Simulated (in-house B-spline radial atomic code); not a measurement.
# Th⁵³⁺: excited configurations in jj coupling

How much energy does it take to promote electrons of Th⁵³⁺ to other shells? Each configuration is solved by itself and compared with the reference.

Method: Dirac-Hartree-Fock, average of configuration, Fermi nucleus, basis-set limit. Code: in-house B-spline radial atomic code version 1.

## 1. What is computed

- element: thorium (Z = 90)
- charge: +53
- electrons: 37
- configuration: 1s2 2s2 2p6 3s2 3p6 3d10 4s2 4p6 4d-1
- Hamiltonian: Dirac-Coulomb
- nucleus: Fermi, rms radius 5.785 fm

In configurations, a minus sign after the shell means j = l − 1/2 and a plus sign j = l + 1/2; the count of electrons follows.

Settings, as recorded:

```ini
Z = 90
electrons = 37.0
configuration = 1s2 2s2 2p6 3s2 3p6 3d10 4s2 4p6 4d-1
hamiltonian = dirac
method = hf
spin_polarised = False
nucleus = fermi
rms_radius = 5.7848
mass_number = 232
atomic_mass = 232.038053606
speed_of_light = 137.035999084
```

The reference is known from an earlier run: -24401.041328 hartree in all. Up to eight levels, counted from the top:

| orbital | occupation | energy (eV) | <r> (bohr) |
| --- | --- | --- | --- |
| 3p1/2 | 2 | -7643.32 | 0.1409 |
| 3p3/2 | 4 | -6819.30 | 0.1575 |
| 3d3/2 | 4 | -6288.08 | 0.1361 |
| 3d5/2 | 6 | -6116.76 | 0.1411 |
| 4s1/2 | 2 | -3741.58 | 0.3025 |
| 4p1/2 | 2 | -3581.99 | 0.2979 |
| 4p3/2 | 4 | -3306.49 | 0.3223 |
| 4d3/2 | 1 | -3088.47 | 0.3087 |

## 2. Configuration 1s2 2s2 2p6 3s2 3p6 3d-3 3d+6 4s2 4p6 4d+1 8p-1

Settings: those of step 1 with these lines changed.

```diff
@@ -2,3 +2,3 @@
 electrons = 37.0
-configuration = 1s2 2s2 2p6 3s2 3p6 3d10 4s2 4p6 4d-1
+configuration = 1s2 2s2 2p6 3s2 3p6 3d-3 3d+6 4s2 4p6 4d+1 8p-1
 hamiltonian = dirac
```

The program writes no log. Results of the run, from its result record (rounded, main fields):

```text
{
  "status": "converged",
  "iterations": 8,
  "energy [hartree]": {"total": -24195.0892484, "kinetic": 29704.5035243, "nuclear": -58013.3131166, "coulomb": 4436.65397979, "exact_exchange": -322.93363584},
  "breit [hartree]": {"gaunt": 37.0726, "retardation": -3.829936, "frequency_dependence": -0.9110233},
  "qed [hartree]": {"self_energy": 30.89226, "uehling": -7.445369, "wichmann_kroll": 0.3864692},
  "recoil [hartree]": 0.03507093,
  "total_with_corrections [hartree]": -24138.889172,
  "orbitals [hartree, bohr; first row names the columns]": [
    ["name", "occ", "eps", "<r>"],
    ["1s1/2", 2.0, -4170.0507, 0.014105],
    ["2s1/2", 2.0, -869.51397, 0.058355],
    ["2p1/2", 2.0, -840.95186, 0.047435],
    ["2p3/2", 4.0, -714.61788, 0.05731],
    ["3s1/2", 2.0, -298.13602, 0.1493],
    ["3p1/2", 2.0, -285.38365, 0.14033],
    ["3p3/2", 4.0, -255.21057, 0.15676],
    ["3d3/2", 3.0, -236.05455, 0.1353],
    ["3d5/2", 6.0, -229.8899, 0.14019],
    ["4s1/2", 2.0, -140.22174, 0.30011],
    ["4p1/2", 2.0, -134.16125, 0.29531],
    ["4p3/2", 4.0, -124.18873, 0.31929],
    ["4d5/2", 1.0, -114.11563, 0.31179],
    ["8p1/2", 1.0, -26.843137, 1.4926]
  ],
  "sum_r [bohr^k]": {"-1": 644.7164, "1": 7.194733, "2": 3.903549},
  "energy_minus_base [hartree]": 205.95208,
  "energy_minus_base_with_corrections [hartree]": 205.636726
}
```

It took 0.87 s on 1 thread, shared host.

energy_minus_base is the energy less that of the reference run.

## 3. Run with 1s2 2s2 2p6 3s2 3p6 3d10 4s2 4p6 6d-1

Settings: those of step 2 with these lines changed.

```diff
@@ -2,3 +2,3 @@
 electrons = 37.0
-configuration = 1s2 2s2 2p6 3s2 3p6 3d-3 3d+6 4s2 4p6 4d+1 8p-1
+configuration = 1s2 2s2 2p6 3s2 3p6 3d10 4s2 4p6 6d-1
 hamiltonian = dirac
```

From the record:

```text
{
  "status": "converged",
  "iterations": 8,
  "energy [hartree]": {"total": -24333.5794393, "kinetic": 29848.460676, "nuclear": -58399.763388, "coulomb": 4549.90092639, "exact_exchange": -332.177653678},
  "breit [hartree]": {"gaunt": 37.3652, "retardation": -3.853695, "frequency_dependence": -0.9075662},
  "qed [hartree]": {"self_energy": 30.86424, "uehling": -7.441191, "wichmann_kroll": 0.3862478},
  "recoil [hartree]": 0.0350877,
  "total_with_corrections [hartree]": -24277.1311152,
  "orbitals [hartree, bohr; first row names the columns]": [
    ["name", "occ", "eps", "<r>"],
    ["1s1/2", 2.0, -4165.6514, 0.014105],
    ["2s1/2", 2.0, -865.27321, 0.05838],
    ["2p1/2", 2.0, -836.82099, 0.04747],
    ["2p3/2", 4.0, -710.27945, 0.057342],
    ["3s1/2", 2.0, -295.37818, 0.14974],
    ["3p1/2", 2.0, -282.81516, 0.14078],
    ["3p3/2", 4.0, -252.49458, 0.15736],
    ["3d3/2", 4.0, -232.97998, 0.13598],
    ["3d5/2", 6.0, -226.74402, 0.14095],
    ["4s1/2", 2.0, -138.82686, 0.30155],
    ["4p1/2", 2.0, -132.8112, 0.29689],
    ["4p3/2", 4.0, -122.80415, 0.3211],
    ["6d3/2", 1.0, -46.005411, 0.82778]
  ],
  "sum_r [bohr^k]": {"-1": 649.0102, "1": 6.378421, "2": 2.112233},
  "energy_minus_base [hartree]": 67.4618887,
  "energy_minus_base_with_corrections [hartree]": 67.394783
}
```

Wall time 0.72 s (1 thread, shared host).

## 4. Run with 1s2 2s2 2p6 3s2 3p6 3d-4 3d+5 4s2 4p6 4d+1 8d-1

Settings: those of step 3 with these lines changed.

```diff
@@ -2,3 +2,3 @@
 electrons = 37.0
-configuration = 1s2 2s2 2p6 3s2 3p6 3d10 4s2 4p6 6d-1
+configuration = 1s2 2s2 2p6 3s2 3p6 3d-4 3d+5 4s2 4p6 4d+1 8d-1
 hamiltonian = dirac
```

From the record:

```text
{
  "status": "converged",
  "iterations": 8,
  "energy [hartree]": {"total": -24199.4405545, "kinetic": 29719.0377971, "nuclear": -58035.6709357, "coulomb": 4440.3062355, "exact_exchange": -323.113651462},
  "breit [hartree]": {"gaunt": 37.16016, "retardation": -3.82961, "frequency_dependence": -0.9070039},
  "qed [hartree]": {"self_energy": 30.8743, "uehling": -7.444494, "wichmann_kroll": 0.3864191},
  "recoil [hartree]": 0.0350549,
  "total_with_corrections [hartree]": -24143.1657316,
  "orbitals [hartree, bohr; first row names the columns]": [
    ["name", "occ", "eps", "<r>"],
    ["1s1/2", 2.0, -4169.7759, 0.014105],
    ["2s1/2", 2.0, -869.28657, 0.05836],
    ["2p1/2", 2.0, -840.93782, 0.047458],
    ["2p3/2", 4.0, -714.23071, 0.057304],
    ["3s1/2", 2.0, -298.07746, 0.14933],
    ["3p1/2", 2.0, -285.74285, 0.14031],
    ["3p3/2", 4.0, -254.97804, 0.15684],
    ["3d3/2", 4.0, -236.05818, 0.13533],
    ["3d5/2", 5.0, -229.77183, 0.14022],
    ["4s1/2", 2.0, -140.22529, 0.30015],
    ["4p1/2", 2.0, -134.19387, 0.29533],
    ["4p3/2", 4.0, -124.17832, 0.31937],
    ["4d5/2", 1.0, -114.05822, 0.31207],
    ["8d3/2", 1.0, -25.070134, 1.5619]
  ],
  "sum_r [bohr^k]": {"-1": 644.9648, "1": 7.26057, "2": 4.149988},
  "energy_minus_base [hartree]": 201.600774,
  "energy_minus_base_with_corrections [hartree]": 201.360167
}
```

Wall time 0.89 s (1 thread, shared host).

## 5. Configuration 1s2 2s2 2p6 3s2 3p6 3d10 4s2 4p6 7d+1

Settings: those of step 4 with these lines changed.

```diff
@@ -2,3 +2,3 @@
 electrons = 37.0
-configuration = 1s2 2s2 2p6 3s2 3p6 3d-4 3d+5 4s2 4p6 4d+1 8d-1
+configuration = 1s2 2s2 2p6 3s2 3p6 3d10 4s2 4p6 7d+1
 hamiltonian = dirac
```

From the record:

```text
{
  "status": "converged",
  "iterations": 8,
  "energy [hartree]": {"total": -24320.4088138, "kinetic": 29834.2125575, "nuclear": -58357.2624687, "coulomb": 4534.71720818, "exact_exchange": -332.076110737},
  "breit [hartree]": {"gaunt": 37.34847, "retardation": -3.851858, "frequency_dependence": -0.9079519},
  "qed [hartree]": {"self_energy": 30.86568, "uehling": -7.44134, "wichmann_kroll": 0.3862554},
  "recoil [hartree]": 0.0350762,
  "total_with_corrections [hartree]": -24263.9744883,
  "orbitals [hartree, bohr; first row names the columns]": [
    ["name", "occ", "eps", "<r>"],
    ["1s1/2", 2.0, -4166.1268, 0.014105],
    ["2s1/2", 2.0, -865.73386, 0.058379],
    ["2p1/2", 2.0, -837.27191, 0.047469],
    ["2p3/2", 4.0, -710.74861, 0.05734],
    ["3s1/2", 2.0, -295.79524, 0.14973],
    ["3p1/2", 2.0, -283.23252, 0.14076],
    ["3p3/2", 4.0, -252.91076, 0.15734],
    ["3d3/2", 4.0, -233.38996, 0.13597],
    ["3d5/2", 6.0, -227.17159, 0.14093],
    ["4s1/2", 2.0, -139.1917, 0.30146],
    ["4p1/2", 2.0, -133.17195, 0.2968],
    ["4p3/2", 4.0, -123.16471, 0.32099],
    ["7d5/2", 1.0, -32.833998, 1.1803]
  ],
  "sum_r [bohr^k]": {"-1": 648.538, "1": 6.729841, "2": 2.903998},
  "energy_minus_base [hartree]": 80.6325142,
  "energy_minus_base_with_corrections [hartree]": 80.5514098
}
```

Run time: 0.84 s. Hardware: 1 thread, shared host.

Radial density 4πr²n(r) and radial functions P(r) = rR(r):

| r (bohr) | 4πr²n | 4p3/2 | 7d5/2 |
| --- | --- | --- | --- |
| 0.00146 | 33.31 | 0.0132 | 0.0000 |
| 0.00222 | 54.77 | 0.0281 | 0.0002 |
| 0.00337 | 83.67 | 0.0586 | 0.0005 |
| 0.00512 | 115.1 | 0.1191 | 0.0016 |
| 0.00778 | 136.1 | 0.2316 | 0.0051 |
| 0.0118 | 134.1 | 0.4195 | 0.0154 |
| 0.0180 | 121.8 | 0.6845 | 0.0441 |
| 0.0273 | 140.1 | 0.9160 | 0.1131 |
| 0.0415 | 171.2 | 0.8254 | 0.2509 |
| 0.0630 | 140.9 | 0.0602 | 0.4313 |
| 0.0957 | 139.4 | -1.0803 | 0.4485 |
| 0.145 | 139.9 | -1.0297 | -0.0233 |
| 0.221 | 55.52 | 0.9971 | -0.5911 |
| 0.336 | 36.40 | 2.0874 | 0.1678 |
| 0.510 | 4.854 | 0.8511 | 0.4790 |
| 0.775 | 0.7669 | 0.0690 | -0.8609 |
| 1.18 | 1.166 | 0.0006 | 1.0798 |
| 1.79 | 0.2252 | 0.0000 | 0.4745 |
| 2.72 | 5.334e-05 | 0.0000 | 0.0073 |
| 4.13 | 1.856e-11 | 0.0000 | 0.0000 |

On the record's full grid the radial density has clear maxima near r = 0.0096, 0.042, 0.12, 0.78, 1.4 bohr.

## 6. 1s2 2s2 2p6 3s2 3p6 3d10 4s2 4p6 5s1

Settings: those of step 5 with these lines changed.

```diff
@@ -2,3 +2,3 @@
 electrons = 37.0
-configuration = 1s2 2s2 2p6 3s2 3p6 3d10 4s2 4p6 7d+1
+configuration = 1s2 2s2 2p6 3s2 3p6 3d10 4s2 4p6 5s1
 hamiltonian = dirac
```

From the record:

```text
{
  "status": "converged",
  "iterations": 8,
  "energy [hartree]": {"total": -24366.8589752, "kinetic": 29895.7880086, "nuclear": -58506.4637293, "coulomb": 4576.59824499, "exact_exchange": -332.781499506},
  "breit [hartree]": {"gaunt": 37.4099, "retardation": -3.859261, "frequency_dependence": -0.9065654},
  "qed [hartree]": {"self_energy": 30.92926, "uehling": -7.456886, "wichmann_kroll": 0.3870184},
  "recoil [hartree]": 0.03514356,
  "total_with_corrections [hartree]": -24310.3203681,
  "orbitals [hartree, bohr; first row names the columns]": [
    ["name", "occ", "eps", "<r>"],
    ["1s1/2", 2.0, -4164.7262, 0.014105],
    ["2s1/2", 2.0, -864.49664, 0.05838],
    ["2p1/2", 2.0, -835.98977, 0.047472],
    ["2p3/2", 4.0, -709.48303, 0.057345],
    ["3s1/2", 2.0, -294.68167, 0.14974],
    ["3p1/2", 2.0, -282.08175, 0.14079],
    ["3p3/2", 4.0, -251.77576, 0.15739],
    ["3d3/2", 4.0, -232.23172, 0.13602],
    ["3d5/2", 6.0, -226.01328, 0.14098],
    ["4s1/2", 2.0, -138.26373, 0.30166],
    ["4p1/2", 2.0, -132.19398, 0.2971],
    ["4p3/2", 4.0, -122.21112, 0.32146],
    ["5s1/2", 1.0, -79.288552, 0.51422]
  ],
  "sum_r [bohr^k]": {"-1": 650.196, "1": 6.067445, "2": 1.637453},
  "energy_minus_base [hartree]": 34.1823529,
  "energy_minus_base_with_corrections [hartree]": 34.2055301
}
```

It took 0.69 s on 1 thread, shared host.

## 7. Configuration 1s2 2s2 2p6 3s2 3p6 3d10 4s2 4p6 4d+1

Settings: those of step 6 with these lines changed.

```diff
@@ -2,3 +2,3 @@
 electrons = 37.0
-configuration = 1s2 2s2 2p6 3s2 3p6 3d10 4s2 4p6 5s1
+configuration = 1s2 2s2 2p6 3s2 3p6 3d10 4s2 4p6 4d+1
 hamiltonian = dirac
```

From the record:

```text
{
  "status": "converged",
  "iterations": 8,
  "energy [hartree]": {"total": -24399.0143425, "kinetic": 29911.8590356, "nuclear": -58593.6224341, "coulomb": 4616.88901526, "exact_exchange": -334.139959292},
  "breit [hartree]": {"gaunt": 37.41506, "retardation": -3.866155, "frequency_dependence": -0.9080796},
  "qed [hartree]": {"self_energy": 30.86232, "uehling": -7.439999, "wichmann_kroll": 0.3861859},
  "recoil [hartree]": 0.03508942,
  "total_with_corrections [hartree]": -24342.5299208,
  "orbitals [hartree, bohr; first row names the columns]": [
    ["name", "occ", "eps", "<r>"],
    ["1s1/2", 2.0, -4163.4691, 0.014104],
    ["2s1/2", 2.0, -863.13029, 0.058386],
    ["2p1/2", 2.0, -834.62336, 0.047473],
    ["2p3/2", 4.0, -708.16396, 0.057351],
    ["3s1/2", 2.0, -293.52194, 0.14985],
    ["3p1/2", 2.0, -280.92216, 0.14088],
    ["3p3/2", 4.0, -250.67251, 0.15752],
    ["3d3/2", 4.0, -231.04872, 0.13614],
    ["3d5/2", 6.0, -224.90246, 0.14109],
    ["4s1/2", 2.0, -137.52982, 0.30242],
    ["4p1/2", 2.0, -131.43609, 0.29787],
    ["4p3/2", 4.0, -121.64378, 0.32219],
    ["4d5/2", 1.0, -111.46909, 0.31541]
  ],
  "sum_r [bohr^k]": {"-1": 651.1642, "1": 5.876727, "2": 1.460338},
  "energy_minus_base [hartree]": 2.0269855,
  "energy_minus_base_with_corrections [hartree]": 1.99597739
}
```

Run time: 0.68 s. Hardware: 1 thread, shared host.

## 8. Energies above the reference

| net move | configuration | energy above the reference (eV) | with Breit, QED, recoil (eV) | largest <r> (bohr) |
| --- | --- | --- | --- | --- |
| 4d3/2 → 4d5/2 | 1s2 2s2 2p6 3s2 3p6 3d10 4s2 4p6 4d+1 | 55.157 | 54.313 | 0.322 |
| 4d3/2 → 5s | 1s2 2s2 2p6 3s2 3p6 3d10 4s2 4p6 5s1 | 930.15 | 930.78 | 0.514 |
| 4d3/2 → 6d3/2 | 1s2 2s2 2p6 3s2 3p6 3d10 4s2 4p6 6d-1 | 1835.73 | 1833.91 | 0.828 |
| 4d3/2 → 7d5/2 | 1s2 2s2 2p6 3s2 3p6 3d10 4s2 4p6 7d+1 | 2194.12 | 2191.92 | 1.18 |
| 3d5/2, 4d3/2 → 4d5/2, 8d3/2 | 1s2 2s2 2p6 3s2 3p6 3d-4 3d+5 4s2 4p6 4d+1 8d-1 | 5485.84 | 5479.29 | 1.56 |
| 3d3/2, 4d3/2 → 4d5/2, 8p1/2 | 1s2 2s2 2p6 3s2 3p6 3d-3 3d+6 4s2 4p6 4d+1 8p-1 | 5604.24 | 5595.66 | 1.49 |

The energies run from 55.157 eV (4d3/2 → 4d5/2) to 5604.24 eV (3d3/2, 4d3/2 → 4d5/2, 8p1/2). Koopmans' estimate of the ionisation threshold is 3088.47 eV; 2 configurations exceed it by over 2 % and could autoionise. Two partly filled shells share a symmetry and can mix in the average, which may lower the energy, for: 3d5/2, 4d3/2 → 4d5/2, 8d3/2. These are averages over configurations, without correlation, not spectroscopic levels.
